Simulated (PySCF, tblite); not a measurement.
# C₁₀H₁₀Fe: changes of charge

What do calculations give for the changes of charge of C₁₀H₁₀Fe?

Programs: tblite 0.8.0 and PySCF 2.14.0, with routines of our own; each step states its level. All values are computed. Atoms count from 0.

## Step 1: The system as given

21 atoms, charge 0, multiplicity 1; geometry from: start built from the parent or by distance geometry.

## Step 2: Optimising the geometry with GFN2-xTB

What the job is given:

```
{"job": {"kind": "relax", "xc": "GFN2-xTB", "basis": "xTB"}, "charge": 0, "multiplicity": 1}
Fe     0.016600    -0.004400    -0.004900
C      1.200700     0.008400     1.615100
C      0.393500     1.147600     1.639000
C     -0.983400     0.732600     1.613700
C     -0.987700    -0.711600     1.646600
C      0.359400    -1.153400     1.628600
C      1.213200     0.006900    -1.648400
C      0.386400     1.163600    -1.631700
C     -0.971900     0.707600    -1.637300
C     -0.990600    -0.713900    -1.630500
C      0.367500    -1.156000    -1.643200
H      2.291700    -0.009700     1.619400
H      0.704000     2.192100     1.631800
H     -1.852700     1.358100     1.603000
H     -1.874300    -1.328600     1.614200
H      0.698000    -2.186000     1.639200
H      2.302800     0.007000    -1.614800
H      0.708200     2.178600    -1.620200
H     -1.863700     1.360400    -1.606600
H     -1.852900    -1.348000    -1.605700
H      0.703100    -2.175000    -1.611000
```

Command:

```console
OMP_NUM_THREADS=4 python redox_run.py task.json out
```

One launch serves the whole session: the jobs run in the order shown.

What it wrote:

```text
step      E/eV     max force
  0    -804.74580    1.408
  1    -804.82236    0.624
  2    -804.84478    0.325
  3    -804.86658    0.255
  4    -804.87387    0.196
  5    -804.88452    0.214
  6    -804.89957    0.305
  7    -804.92481    0.368
  8    -804.95120    0.360
  9    -804.97057    0.277
 10    -804.98453    0.246
 11    -805.00006    0.285
 12    -805.01565    0.282
 13    -805.02702    0.216
 14    -805.03289    0.208
 15    -805.03582    0.131
 16    -805.03769    0.091
 17    -805.03854    0.052
 18    -805.03891    0.052
 19    -805.03923    0.046
 20    -805.03961    0.056
 21    -805.03989    0.047
 22    -805.04003    0.024
 23    -805.04008    0.018
 24    -805.04013    0.018
 25    -805.04017    0.016
 26    -805.04020    0.012
 27    -805.04022    0.012
 28    -805.04023    0.009
```

The steps of the relaxation:

```csv
step,energy from step 0 (eV),largest force (eV/Å)
0,0.0000,1.4083
1,-0.0766,0.6235
2,-0.0990,0.3253
3,-0.1208,0.2550
4,-0.1281,0.1958
5,-0.1387,0.2143
6,-0.1538,0.3050
7,-0.1790,0.3676
8,-0.2054,0.3600
9,-0.2248,0.2767
10,-0.2387,0.2461
11,-0.2543,0.2853
12,-0.2699,0.2817
13,-0.2812,0.2162
14,-0.2871,0.2079
15,-0.2900,0.1309
16,-0.2919,0.0909
17,-0.2927,0.0521
18,-0.2931,0.0523
19,-0.2934,0.0457
20,-0.2938,0.0556
21,-0.2941,0.0468
22,-0.2942,0.0237
23,-0.2943,0.0180
24,-0.2943,0.0179
25,-0.2944,0.0162
26,-0.2944,0.0122
27,-0.2944,0.0122
28,-0.2944,0.0093
```

Distances of close pairs at the start and the end, largest changes first:

```csv
bond,before (Å),after (Å),change (Å)
Fe0–C1,2.007,2.160,+0.153
Fe0–C5,2.026,2.159,+0.132
Fe0–C10,2.033,2.159,+0.126
Fe0–C6,2.033,2.158,+0.125
Fe0–C8,2.037,2.159,+0.122
Fe0–C7,2.037,2.158,+0.121
Fe0–C9,2.040,2.159,+0.119
Fe0–C3,2.040,2.158,+0.117
```

The next job starts from the end point, and lists it.

## Step 3: Harmonic vibrations with GFN2-xTB

What the job is given:

```
{"job": {"kind": "ir", "xc": "GFN2-xTB", "basis": "xTB"}, "charge": 0, "multiplicity": 1}
Fe     0.000091     0.003143    -0.000669
C      1.199797    -0.000315     1.795699
C      0.374794     1.147509     1.791872
C     -0.971723     0.717255     1.788665
C     -0.978941    -0.696316     1.790282
C      0.363240    -1.139785     1.794300
C      1.202044     0.000839    -1.793400
C      0.371606     1.144869    -1.793435
C     -0.973077     0.708956    -1.793530
C     -0.973949    -0.704500    -1.793028
C      0.370302    -1.142092    -1.792801
H      2.274565    -0.006060     1.861818
H      0.711901     2.168586     1.851320
H     -1.838019     1.353580     1.847381
H     -1.852091    -1.323496     1.848920
H      0.690758    -2.163600     1.856278
H      2.277153     0.000281    -1.852502
H      0.704432     2.167024    -1.853144
H     -1.842349     1.341363    -1.853561
H     -1.843943    -1.336277    -1.852358
H      0.701303    -2.164882    -1.851823
```

What it wrote:

```text
mode    cm-1     km/mol
  1      12.8      0.00
  2      91.7      0.00
  3      91.9      0.00
  4     135.4      0.00
  5     221.7      0.00
  6     221.8      0.00
  7     310.8      7.37
  8     370.7      9.96
  9     370.9      9.89
 10     520.0      0.00
 11     520.0      0.00
 12     527.7      0.00
 13     527.7      0.00
 14     760.4      6.26
 15     767.3      0.00
 16     771.3      0.00
 17     771.3      0.00
 18     774.5      0.00
 19     774.9      0.00
 20     781.9      0.00
 21     781.9      0.00
 22     789.7     11.71
 23     790.1     11.68
 24     817.6      0.01
 25     817.7      0.01
 26     827.9      0.00
 27     828.1      0.00
 28    1031.4      0.03
 29    1031.6      0.01
 30    1032.8     11.08
 31    1033.0     11.09
 32    1060.2      0.00
 33    1060.4      0.00
 34    1066.4      0.00
 35    1066.5      0.01
 36    1165.2      0.00
 37    1171.6     17.26
 38    1209.6      0.00
 39    1209.8      0.01
 40    1343.6      0.00
 41    1343.6      0.00
 42    1370.9      0.00
 43    1371.0      0.00
 44    1408.7     16.10
 45    1408.9     15.88
 46    1410.2      0.11
 47    1410.4      0.04
 48    3101.1      0.12
 49    3101.7      0.35
 50    3105.6      0.16
 51    3106.1      0.24
 52    3117.9    109.16
 53    3118.5     54.58
 54    3119.2    132.96
 55    3119.5     10.29
 56    3124.2      0.93
 57    3125.5     19.55
ZPE 420.624  H(298)-E 450.432  G(298)-E 332.645 kJ/mol  S 395.06 J/(mol K)
```

Which atoms move in the most intense modes:

```csv
cm⁻¹,km/mol,atoms
790,11.7,"H13 16 %, H18 16 %, H15 13 %, H20 12 %"
1172,17.3,
1409,16.1,"C8 11 %, C10 10 %"
1409,15.9,
3118,109.2,"H12 33 %, H14 28 %, H11 18 %"
3118,54.6,"H19 31 %, H16 28 %, H18 14 %, H17 13 %"
3119,133.0,"H13 21 %, H15 19 %, H11 18 %, H20 15 %"
3126,19.6,"H13 13 %, H14 12 %, H17 11 %"
```

## Step 4: Single point (C₁₀H₁₀Fe): PBE0-D3(BJ)/ma-def2-TZVP

Geometry: PBE0-D3(BJ)/def2-SVP.

What the job is given:

```
{"job": {"kind": "sp", "xc": "PBE0", "basis": "ma-def2-TZVP", "d3": "d3bj", "grid": 2}, "charge": 0, "multiplicity": 1}
Fe     0.000321     0.001711     0.000374
C      1.211434    -0.000304     1.638148
C      0.376095     1.155187     1.635854
C     -0.980919     0.717968     1.634323
C     -0.984428    -0.707779     1.635260
C      0.370408    -1.151654     1.637345
C      1.212814     0.001082    -1.637397
C      0.374985     1.154611    -1.636754
C     -0.980939     0.714428    -1.636074
C     -0.981281    -0.711200    -1.635850
C      0.374426    -1.152037    -1.636375
H      2.300191    -0.003008     1.619510
H      0.715138     2.189793     1.615236
H     -1.860150     1.359983     1.611914
H     -1.866789    -1.345515     1.613711
H      0.704361    -2.187940     1.618152
H      2.301558     0.000811    -1.617774
H      0.711723     2.189982    -1.616711
H     -1.861608     1.354517    -1.614996
H     -1.862252    -1.350867    -1.614579
H      0.710647    -2.187569    -1.616088
```

What it wrote:

```text
coarse grid: 83976 points
cycle   1  E = -1636.8211650964  dE =  1.438e+01  |g| = 7.035e+00  |ddm| = 1.715e+01
cycle   2  E = -1532.2013008728  dE =  1.046e+02  |g| = 2.901e+01  |ddm| = 9.010e+01
cycle   3  E = -1607.1976616469  dE = -7.500e+01  |g| = 1.826e+01  |ddm| = 3.817e+01
cycle   4  E = -1624.8998625852  dE = -1.770e+01  |g| = 1.406e+01  |ddm| = 2.378e+01
cycle   5  E = -1636.9402066874  dE = -1.204e+01  |g| = 1.003e+01  |ddm| = 2.676e+01
cycle   6  E = -1645.2053641034  dE = -8.265e+00  |g| = 6.229e+00  |ddm| = 1.067e+01
cycle   7  E = -1646.0503890173  dE = -8.450e-01  |g| = 5.807e+00  |ddm| = 1.605e+00
cycle   8  E = -1645.6054236950  dE =  4.450e-01  |g| = 6.088e+00  |ddm| = 1.545e+00
cycle   9  E = -1645.5746757669  dE =  3.075e-02  |g| = 6.146e+00  |ddm| = 9.652e-01
cycle  10  E = -1628.5064172063  dE =  1.707e+01  |g| = 8.469e+00  |ddm| = 4.973e+02
cycle  11  E = -1648.1131236738  dE = -1.961e+01  |g| = 3.919e+00  |ddm| = 4.969e+02
cycle  12  E = -1646.7685763021  dE =  1.345e+00  |g| = 5.688e+00  |ddm| = 2.710e+00
cycle  13  E = -1647.8300688975  dE = -1.061e+00  |g| = 4.630e+00  |ddm| = 1.603e+00
cycle  14  E = -1650.2045198932  dE = -2.374e+00  |g| = 6.456e-01  |ddm| = 3.608e+00
cycle  15  E = -1650.1091525701  dE =  9.537e-02  |g| = 1.231e+00  |ddm| = 2.170e+00
cycle  16  E = -1650.2637355277  dE = -1.546e-01  |g| = 5.089e-01  |ddm| = 7.298e-01
cycle  17  E = -1650.2891994152  dE = -2.546e-02  |g| = 2.344e-01  |ddm| = 2.926e-01
cycle  18  E = -1650.2952144686  dE = -6.015e-03  |g| = 7.707e-02  |ddm| = 1.906e-01
cycle  19  E = -1650.2964484408  dE = -1.234e-03  |g| = 3.486e-02  |ddm| = 1.446e-01
cycle  20  E = -1650.2965949767  dE = -1.465e-04  |g| = 7.480e-03  |ddm| = 2.447e-02
cycle  21  E = -1650.2966053474  dE = -1.037e-05  |g| = 6.197e-04  |ddm| = 1.015e-02
cycle  22  E = -1650.2966054310  dE = -8.353e-08  |g| = 2.393e-04  |ddm| = 1.271e-03
final grid: 179056 points
cycle  23  E = -1650.2967539288  dE = -2.054e-07  |g| = 1.172e-03  |ddm| = 2.628e-02
cycle  24  E = -1650.2967483033  dE =  5.625e-06  |g| = 7.093e-03  |ddm| = 5.843e-03
cycle  25  E = -1650.2967540840  dE = -5.781e-06  |g| = 2.613e-04  |ddm| = 4.457e-03
cycle  26  E = -1650.2967540992  dE = -1.522e-08  |g| = 4.368e-05  |ddm| = 4.052e-04
cycle  27  E = -1650.2967540999  dE = -7.067e-10  |g| = 2.266e-05  |ddm| = 1.298e-04
converged SCF energy = -1650.2967540999
```

Run time: 77 s. Hardware: 4 threads of Intel Xeon Platinum 8259CL at 2.50GHz, shared host; peak memory 3.5 GiB.

## Step 5: Geometry optimisation with GFN2-xTB

This step treats C10H10Fe+ (doublet).

What the job is given:

```
{"job": {"kind": "relax", "xc": "GFN2-xTB", "basis": "xTB"}, "charge": 1, "multiplicity": 2}
Fe     0.014200    -0.002200    -0.005700
C      1.192000     0.008200     1.739000
C      0.395200     1.145700     1.720700
C     -0.983000     0.739100     1.635200
C     -0.990300    -0.708800     1.670100
C      0.355800    -1.147800     1.713800
C      1.205100     0.007900    -1.772200
C      0.386100     1.161300    -1.714900
C     -0.972800     0.711000    -1.659800
C     -0.991700    -0.714400    -1.653300
C      0.366700    -1.151100    -1.727000
H      2.284400    -0.012400     1.774600
H      0.713900     2.188700     1.726000
H     -1.849100     1.369500     1.612300
H     -1.876400    -1.327100     1.626300
H      0.697900    -2.180600     1.738500
H      2.296000     0.007700    -1.769900
H      0.713900     2.175500    -1.716700
H     -1.862700     1.367000    -1.617600
H     -1.852200    -1.351500    -1.616700
H      0.708000    -2.169600    -1.707500
```

What it wrote:

```text
step      E/eV     max force
  0    -793.38025    1.558
  1    -793.45609    0.625
  2    -793.47748    0.281
  3    -793.49728    0.256
  4    -793.50433    0.200
  5    -793.51306    0.198
  6    -793.52625    0.268
  7    -793.55172    0.406
  8    -793.58188    0.440
  9    -793.60461    0.420
 10    -793.61976    0.376
 11    -793.63190    0.301
 12    -793.64237    0.271
 13    -793.65085    0.180
 14    -793.65522    0.104
 15    -793.65736    0.091
 16    -793.65914    0.103
 17    -793.66045    0.068
 18    -793.66109    0.055
 19    -793.66141    0.047
 20    -793.66167    0.041
 21    -793.66188    0.036
 22    -793.66199    0.021
 23    -793.66204    0.015
 24    -793.66207    0.018
 25    -793.66212    0.021
 26    -793.66216    0.019
 27    -793.66219    0.013
 28    -793.66222    0.012
 29    -793.66224    0.013
 30    -793.66227    0.011
 31    -793.66228    0.007
```

Relaxation path:

```csv
step,energy from step 0 (eV),largest force (eV/Å)
0,0.0000,1.5585
1,-0.0758,0.6250
2,-0.0972,0.2807
3,-0.1170,0.2563
4,-0.1241,0.2001
5,-0.1328,0.1980
6,-0.1460,0.2685
7,-0.1715,0.4060
8,-0.2016,0.4402
9,-0.2244,0.4195
10,-0.2395,0.3755
11,-0.2516,0.3006
12,-0.2621,0.2706
13,-0.2706,0.1803
14,-0.2750,0.1038
15,-0.2771,0.0910
16,-0.2789,0.1026
17,-0.2802,0.0683
18,-0.2808,0.0553
19,-0.2812,0.0472
20,-0.2814,0.0408
21,-0.2816,0.0365
22,-0.2817,0.0208
23,-0.2818,0.0152
24,-0.2818,0.0178
25,-0.2819,0.0206
26,-0.2819,0.0185
27,-0.2819,0.0134
28,-0.2820,0.0124
29,-0.2820,0.0133
30,-0.2820,0.0108
31,-0.2820,0.0073
```

Close pairs (by a distance rule), those that changed most:

```csv
bond,before (Å),after (Å),change (Å)
Fe0–C8,2.054,2.183,+0.129
Fe0–C9,2.058,2.184,+0.126
Fe0–C3,2.058,2.183,+0.125
Fe0–C5,2.094,2.202,+0.107
Fe0–C1,2.105,2.212,+0.107
Fe0–C4,2.078,2.184,+0.106
Fe0–C10,2.099,2.202,+0.102
Fe0–C7,2.101,2.200,+0.099
```

The next job starts from the end point, and lists it.

## Step 6: Harmonic vibrations with GFN2-xTB

What the job is given:

```
{"job": {"kind": "ir", "xc": "GFN2-xTB", "basis": "xTB"}, "charge": 1, "multiplicity": 2}
Fe     0.020968     0.004708    -0.000737
C      1.199009    -0.000423     1.871523
C      0.376454     1.150351     1.844757
C     -0.972507     0.723436     1.805427
C     -0.982756    -0.692334     1.808956
C      0.359651    -1.139050     1.849642
C      1.202076     0.001695    -1.870111
C      0.372108     1.147176    -1.847211
C     -0.973965     0.711415    -1.810567
C     -0.975141    -0.704244    -1.810513
C      0.370146    -1.142275    -1.847395
H      2.270244    -0.008286     1.978530
H      0.713297     2.169060     1.931911
H     -1.838443     1.360747     1.859493
H     -1.857425    -1.317094     1.866353
H      0.682047    -2.162128     1.940500
H      2.273584     0.000954    -1.973065
H      0.702266     2.168081    -1.933315
H     -1.843782     1.342764    -1.868125
H     -1.845701    -1.334633    -1.868112
H      0.698696    -2.163808    -1.932852
```

What it wrote:

```text
mode    cm-1     km/mol
  1       3.8      0.01
  2      65.6      1.22
  3      66.3      1.20
  4     153.1      0.00
  5     214.5      0.08
  6     214.7      0.02
  7     299.9     11.53
  8     300.5     11.43
  9     334.9     13.27
 10     482.4      0.00
 11     483.7      0.00
 12     502.8      0.01
 13     505.5      0.01
 14     766.1      0.00
 15     766.1      0.02
 16     775.3     40.80
 17     780.5      0.38
 18     782.2      0.01
 19     782.4      0.00
 20     807.6      0.03
 21     807.7      0.08
 22     815.7      9.84
 23     815.9      9.65
 24     837.6      0.00
 25     837.9      0.01
 26     839.0      0.02
 27     839.2      0.02
 28    1024.0     18.17
 29    1024.1     17.88
 30    1024.3      1.09
 31    1024.3      1.15
 32    1048.7      0.01
 33    1049.4      0.01
 34    1057.3      0.01
 35    1057.5      0.02
 36    1158.3      0.00
 37    1165.9      0.20
 38    1191.7      0.03
 39    1192.0      0.01
 40    1303.6      0.00
 41    1304.8      0.00
 42    1348.7      0.00
 43    1350.4      0.00
 44    1389.4      0.52
 45    1389.4      0.52
 46    1392.4      0.00
 47    1392.4      0.00
 48    3116.6      0.03
 49    3116.9      0.02
 50    3118.4      0.04
 51    3118.9      0.05
 52    3130.9      0.03
 53    3131.4      0.02
 54    3133.2      0.00
 55    3133.4      0.01
 56    3134.4      0.11
 57    3137.1      2.36
ZPE 418.937  H(298)-E 449.526  G(298)-E 323.075 kJ/mol  S 424.12 J/(mol K)
```

Which atoms move in the most intense modes:

```csv
cm⁻¹,km/mol,atoms
300,11.5,Fe0 55 %
300,11.4,Fe0 55 %
335,13.3,Fe0 69 %
775,40.8,"H16 11 %, H20 10 %, H17 10 %"
816,9.8,"H12 17 %, H17 15 %, H14 12 %, H19 12 %"
816,9.7,"H13 17 %, H18 15 %, H11 15 %, H16 13 %"
1024,18.2,"H20 20 %, H18 20 %"
1024,17.9,"H19 23 %, H16 16 %, H17 13 %"
```

## Step 7: Single point (C₁₀H₁₀Fe): PBE0-D3(BJ)/ma-def2-TZVP

Geometry: PBE0-D3(BJ)/def2-SVP, that of another charge or spin state.

What the job is given:

```
{"job": {"kind": "sp", "xc": "PBE0", "basis": "ma-def2-TZVP", "d3": "d3bj", "grid": 2}, "charge": 0, "multiplicity": 1}
Fe    -0.002085     0.003936    -0.000460
C      1.202683    -0.000421     1.761993
C      0.377742     1.153263     1.717496
C     -0.980490     0.724463     1.655781
C     -0.987033    -0.704961     1.658772
C      0.366789    -1.146090     1.722546
C      1.204666     0.002106    -1.761241
C      0.374618     1.152274    -1.719956
C     -0.981820     0.717790    -1.658545
C     -0.982312    -0.711674    -1.658558
C      0.373589    -1.147170    -1.720175
H      2.292828    -0.005696     1.774695
H      0.725042     2.186384     1.709415
H     -1.856501     1.371453     1.621180
H     -1.868898    -1.344053     1.625808
H      0.704226    -2.182512     1.717501
H      2.294825     0.001558    -1.772900
H      0.717398     2.186924    -1.713183
H     -1.860585     1.361140    -1.625961
H     -1.861540    -1.354379    -1.625515
H      0.715525    -2.182106    -1.712662
```

What it wrote:

```text
coarse grid: 83976 points
cycle   1  E = -1636.4975933825  dE =  1.459e+01  |g| = 6.957e+00  |ddm| = 1.632e+01
cycle   2  E = -1525.9591870047  dE =  1.105e+02  |g| = 2.918e+01  |ddm| = 8.542e+01
cycle   3  E = -1603.4768753799  dE = -7.752e+01  |g| = 1.880e+01  |ddm| = 3.882e+01
cycle   4  E = -1622.0328529432  dE = -1.856e+01  |g| = 1.469e+01  |ddm| = 1.989e+01
cycle   5  E = -1634.5203983360  dE = -1.249e+01  |g| = 1.086e+01  |ddm| = 2.550e+01
cycle   6  E = -1642.8657672258  dE = -8.345e+00  |g| = 7.328e+00  |ddm| = 1.370e+01
cycle   7  E = -1645.2514790303  dE = -2.386e+00  |g| = 6.124e+00  |ddm| = 2.406e+00
cycle   8  E = -1646.1160420860  dE = -8.646e-01  |g| = 5.710e+00  |ddm| = 1.454e+00
cycle   9  E = -1644.9285512665  dE =  1.187e+00  |g| = 6.400e+00  |ddm| = 1.459e+00
cycle  10  E = -1632.1428627929  dE =  1.279e+01  |g| = 7.648e+00  |ddm| = 2.114e+02
cycle  11  E = -1644.1300446269  dE = -1.199e+01  |g| = 6.654e+00  |ddm| = 2.114e+02
cycle  12  E = -1642.9094645729  dE =  1.221e+00  |g| = 7.354e+00  |ddm| = 1.024e+00
cycle  13  E = -1648.5563408510  dE = -5.647e+00  |g| = 3.417e+00  |ddm| = 3.753e+00
cycle  14  E = -1649.9547300335  dE = -1.398e+00  |g| = 1.431e+00  |ddm| = 3.623e+00
cycle  15  E = -1650.2356620353  dE = -2.809e-01  |g| = 6.590e-01  |ddm| = 1.526e+00
cycle  16  E = -1650.2838064758  dE = -4.814e-02  |g| = 2.475e-01  |ddm| = 6.386e-01
cycle  17  E = -1650.2891966285  dE = -5.390e-03  |g| = 1.355e-01  |ddm| = 2.410e-01
cycle  18  E = -1650.2924014766  dE = -3.205e-03  |g| = 3.071e-02  |ddm| = 1.954e-01
cycle  19  E = -1650.2925330655  dE = -1.316e-04  |g| = 1.393e-02  |ddm| = 4.786e-02
cycle  20  E = -1650.2925736211  dE = -4.056e-05  |g| = 3.827e-03  |ddm| = 1.903e-02
cycle  21  E = -1650.2925758359  dE = -2.215e-06  |g| = 1.091e-03  |ddm| = 4.984e-03
final grid: 179056 points
cycle  22  E = -1650.2927826986  dE =  1.147e-07  |g| = 1.958e-03  |ddm| = 2.966e-02
cycle  23  E = -1650.2927757942  dE =  6.904e-06  |g| = 7.677e-03  |ddm| = 9.338e-03
cycle  24  E = -1650.2927823505  dE = -6.556e-06  |g| = 2.740e-03  |ddm| = 6.769e-03
cycle  25  E = -1650.2927834503  dE = -1.100e-06  |g| = 1.517e-04  |ddm| = 2.349e-03
cycle  26  E = -1650.2927834558  dE = -5.449e-09  |g| = 2.587e-05  |ddm| = 3.051e-04
converged SCF energy = -1650.2927834558
```

Run time: 71 s. Hardware: 4 threads of Intel Xeon Platinum 8259CL at 2.50GHz, shared host; peak memory 3.5 GiB.

## Step 8: Single point (C₁₀H₁₀Fe+ (doublet)): PBE0-D3(BJ)/ma-def2-TZVP

Geometry: PBE0-D3(BJ)/def2-SVP.

The job, as its differences from that of step 7:

```diff
@@ -1,2 +1,2 @@
-{"job": {"kind": "sp", "xc": "PBE0", "basis": "ma-def2-TZVP", "d3": "d3bj", "grid": 2}, "charge": 0, "multiplicity": 1}
+{"job": {"kind": "sp", "xc": "PBE0", "basis": "ma-def2-TZVP", "d3": "d3bj", "grid": 2}, "charge": 1, "multiplicity": 2}
 Fe    -0.002085     0.003936    -0.000460
```

What it wrote:

```text
final grid: 179056 points
cycle   1  E = -1650.0619853278  dE =  8.581e-10  |g| = 7.527e-05  |ddm| = 8.513e-05
converged SCF energy = -1650.0619853278
```

It took 10 min on 4 threads of Intel Xeon Platinum 8259CL at 2.50GHz, shared host; peak memory 3.9 GiB.

## Step 9: Single point (C10H10Fe): PBE0-D3(BJ)/ma-def2-TZVP in dimethylsulfoxide

Geometry: PBE0-D3(BJ)/def2-SVP.

What the job is given:

```
{"job": {"kind": "sp", "xc": "PBE0", "basis": "ma-def2-TZVP", "d3": "d3bj", "grid": 2, "solvent": "dimethylsulfoxide"}, "charge": 0, "multiplicity": 1}
Fe     0.000321     0.001711     0.000374
C      1.211434    -0.000304     1.638148
C      0.376095     1.155187     1.635854
C     -0.980919     0.717968     1.634323
C     -0.984428    -0.707779     1.635260
C      0.370408    -1.151654     1.637345
C      1.212814     0.001082    -1.637397
C      0.374985     1.154611    -1.636754
C     -0.980939     0.714428    -1.636074
C     -0.981281    -0.711200    -1.635850
C      0.374426    -1.152037    -1.636375
H      2.300191    -0.003008     1.619510
H      0.715138     2.189793     1.615236
H     -1.860150     1.359983     1.611914
H     -1.866789    -1.345515     1.613711
H      0.704361    -2.187940     1.618152
H      2.301558     0.000811    -1.617774
H      0.711723     2.189982    -1.616711
H     -1.861608     1.354517    -1.614996
H     -1.862252    -1.350867    -1.614579
H      0.710647    -2.187569    -1.616088
```

What it wrote:

```text
final grid: 179056 points
cycle   1  E = -1650.3035202319  dE = -5.690e-04  |g| = 2.628e-02  |ddm| = 1.091e+00
cycle   2  E = -1650.3029706523  dE =  5.496e-04  |g| = 7.418e-02  |ddm| = 1.287e-01
cycle   3  E = -1650.3034241194  dE = -4.535e-04  |g| = 4.611e-02  |ddm| = 5.127e-02
cycle   4  E = -1650.3036902271  dE = -2.661e-04  |g| = 2.268e-03  |ddm| = 3.697e-02
cycle   5  E = -1650.3036909696  dE = -7.425e-07  |g| = 1.470e-03  |ddm| = 8.983e-03
cycle   6  E = -1650.3036913138  dE = -3.443e-07  |g| = 4.397e-04  |ddm| = 5.468e-03
cycle   7  E = -1650.3036913393  dE = -2.547e-08  |g| = 2.495e-05  |ddm| = 5.627e-04
cycle   8  E = -1650.3036913394  dE = -8.185e-11  |g| = 1.010e-05  |ddm| = 4.306e-05
converged SCF energy = -1650.3036913394
```

It took 38 s on 4 threads of Intel Xeon Platinum 8259CL at 2.50GHz, shared host; peak memory 3.9 GiB.

[end of part 1 of 2]
